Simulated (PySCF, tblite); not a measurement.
**C₄H₉BNP: geometry, infrared bands and NMR shifts**

What infrared bands and NMR shifts should C₄H₉BNP (`C=CC[B@@H-]([PH3+])C#N`) show?

The runs use tblite 0.8.0 and PySCF 2.14.0, with density-fitted response routines of our own; the level of theory stands in each step. All values are computed, except where a source is named. Atoms count from 0, in the outputs and in this text.

## 1. Starting geometry

16 atoms, charge 0, multiplicity 1; geometry from: force field or distance geometry start.

Bonds of the start (Å): C0–C1 1.34, C1–C2 1.49, C2–B3 1.63, B3–P4 1.91, B3–C5 1.54, C5–N6 1.16, C0–H7 1.09, C0–H8 1.08, C1–H9 1.10, C2–H10 1.11, C2–H11 1.11, B3–H12 1.18, P4–H13 1.40, P4–H14 1.41, P4–H15 1.40.

## 2. Relaxing the molecule with GFN2-xTB

Job settings and geometry (Å):

```
{"job": {"kind": "relax", "xc": "GFN2-xTB", "basis": "xTB"}, "charge": 0, "multiplicity": 1}
C      2.464700    -0.332100    -0.146400
C      1.464100    -0.229700     0.741200
C      0.374700     0.775900     0.617400
B     -0.667300     0.403300    -0.576200
P     -1.655000    -1.163600    -0.105400
C     -1.657400     1.563500    -0.804900
N     -2.389100     2.441600    -0.981500
H      2.491000     0.324100    -1.011500
H      3.250400    -1.064300    -0.007200
H      1.477300    -0.884500     1.625900
H     -0.194800     0.834800     1.572100
H      0.803300     1.778200     0.422200
H     -0.076400     0.195800    -1.570400
H     -2.284100    -0.972000     1.126600
H     -2.626500    -1.400900    -1.101000
H     -0.782700    -2.261100    -0.017000
```

On the command line:

```
OMP_NUM_THREADS=1 python probes_run.py task.json out
```

The driver reads the jobs from task.json and runs them one after another.

**Question.** This job is followed by: GFN2-xTB harmonic vibrations, gas phase; GIAO PBE0/pcSseg-1 NMR shielding, non-relativistic, gas phase. Predict these results of the whole session: strongest single infrared mode (GFN2-xTB); zero-point energy (GFN2-xTB); ¹³C shifts against TMS (PBE0/pcSseg-1); ¹H shifts against TMS (PBE0/pcSseg-1, means over atoms taken as alike); ¹¹B shifts against BF3·OEt2 (PBE0/pcSseg-1); ³¹P shifts against H3PO4 (PBE0/pcSseg-1); ¹⁵N shifts against NH3 (PBE0/pcSseg-1); surface potential, least and greatest.

As calculated:

| quantity | value |
| --- | --- |
| strongest single infrared mode (GFN2-xTB) | 2389 cm⁻¹, 181 km/mol |
| zero-point energy (GFN2-xTB) | 73.4 kcal/mol |
| ¹³C shifts against TMS (PBE0/pcSseg-1) | 148.8, 132.6, 118.6, 28.7 ppm |
| ¹H shifts against TMS (PBE0/pcSseg-1, means over atoms taken as alike) | 5.72, 5.35, 5.08, 3.88, 2.14, 2.07, 1.53 ppm |
| ¹¹B shifts against BF3·OEt2 (PBE0/pcSseg-1) | -40.1 ppm |
| ³¹P shifts against H3PO4 (PBE0/pcSseg-1) | -165.3 ppm |
| ¹⁵N shifts against NH3 (PBE0/pcSseg-1) | 338.9 ppm |
| surface potential, least and greatest | -2.09 V and 1.96 V |

What this shows: The optimisation took 96 steps and gained 0.465 eV; among the close pairs (by a distance rule), P4–H14 changed most, from 1.411 to 1.382 Å. No mode is imaginary among the 42: a minimum at this level. The strongest single mode, at 2389 cm⁻¹, moves mainly H14 and H15. Unscaled tight-binding wavenumbers are off by several per cent, some by more. Its intensities can rank the bands wrongly. C1 (alkene CH) lies farthest downfield among carbon, at 148.8 ppm; as expected for a trigonal carbon in a double bond. The most deshielded hydrogen is H9 (hydrogen on an alkene CH), at 5.72 ppm: attached to an sp2 carbon and in the plane of the double bond. At PBE0/pcSseg-1: Shielding is most anisotropic at N6 (span 542 ppm, paramagnetic term -410 ppm). By nearest atom (PBE0/pcSseg-1), the HOMO sits on C0 34 %; C1 25 % and the LUMO on H15 28 %; P4 23 %.

Wall time with 16 atoms in the input: PBE0/pcSseg-1 NMR shielding in PySCF, 48 s, on one thread of Arm Neoverse N1. The hosts were shared with other jobs.
